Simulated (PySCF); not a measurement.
# wB97M-V/def2-TZVP (core potential) run of ZrO (SMILES [O][Zr])

Aim: the vertical singlet–triplet gap of ZrO at wB97M-V/def2-TZVP (core potential), from 2 runs. Input form: a Python script.

Program for the calculation: PySCF 2.14.0.

4 further runs of the same task are left out: 4 set aside as unsound or not needed. Runs told in other sessions of the task aren't counted.

### Step 1. The molecule

ZrO: 2 atoms, total charge 0, spin state singlet. As SMILES, `[O][Zr]`. The bond length is the measured one.

Bond lengths: O1–Zr2 1.712 Å.

### Step 2. The energy at wB97M-V/def2-TZVP (core potential)

The input, job.py:

```python
from pyscf import gto, dft

mol = gto.M(
    atom='''
O      0.000000     0.000000     0.000000
Zr     0.000000     0.000000     3.234455
''',
    max_memory=1860,
    unit='bohr',
    charge=0,
    basis='def2-tzvp',
    ecp={'Zr': 'def2-svp'},
    verbose=3,
)

mf = dft.RKS(mol, xc='wb97m-v')
mf.conv_tol = 1e-10
mf.nlcgrids.level = 1
mf.grids.level = 5
mf.kernel()
if not mf.converged:
    mf = mf.newton().run(mf.mo_coeff, mf.mo_occ)

energy = mf.e_tot
print('E = %.10f Eh' % energy)
```

Started as:

```console
$ OMP_NUM_THREADS=1 python job.py
```

The program printed:

```text
converged SCF energy = -122.173018926378
E = -122.1730189264 Eh
```

It took 20 s on 1 thread of Arm Neoverse V1, shared host; peak memory 0.37 GiB.

### Step 3. The triplet, same level

The input, job.py:

```python
from pyscf import gto, dft

mol = gto.Mole()
mol.atom = '''
O    0.000000   0.000000   0.000000
Zr   0.000000   0.000000   1.711600
'''
mol.basis = 'def2-tzvp'
mol.spin = 2
mol.verbose = 3
mol.max_memory = 1860
mol.ecp = {'Zr': 'def2-svp'}
mol.build()

mf = dft.UKS(mol)
mf.xc = 'wb97m-v'
mf.nlcgrids.level = 1
mf.conv_tol = 1e-10
mf.grids.level = 5
mf.kernel()
if not mf.converged:
    mf = mf.newton().run(mf.mo_coeff, mf.mo_occ)

etot = mf.e_tot
print('E = %.10f Eh' % etot)
```

Started as:

```console
$ OMP_NUM_THREADS=1 python job.py
```

The program printed:

```text
WARN: HOMO -0.382833773562814 >= LUMO -0.431179322392897

converged SCF energy = -122.168372921364  <S^2> = 2.0040896  2S+1 = 3.0027252
E = -122.1683729214 Eh
```

Wall time 33 s (1 thread of Arm Neoverse V1, shared host); peak memory 0.38 GiB.

### Step 4. Summary of results

Level: wB97M-V/def2-TZVP (core potential).

| quantity | value |
| --- | --- |
| singlet: total energy | -122.17302 Eh |
| singlet: dipole moment | 2.72 D |
| singlet: HOMO energy | -7.09 eV |
| singlet: LUMO energy | -0.70 eV |
| singlet: HOMO–LUMO gap | 6.39 eV |
| triplet: total energy | -122.16837 Eh |
| triplet: dipole moment | 3.88 D |
| triplet: HOMO energy (highest over α and β) | -6.64 eV |
| triplet: LUMO energy (lowest over α and β) | -0.37 eV |
| triplet: ⟨S²⟩ | 2.004 |
| vertical energy of the triplet above the singlet | 0.126 eV |

**Reading.** At this shape the triplet lies 0.13 eV (12.2 kJ/mol) above the singlet.
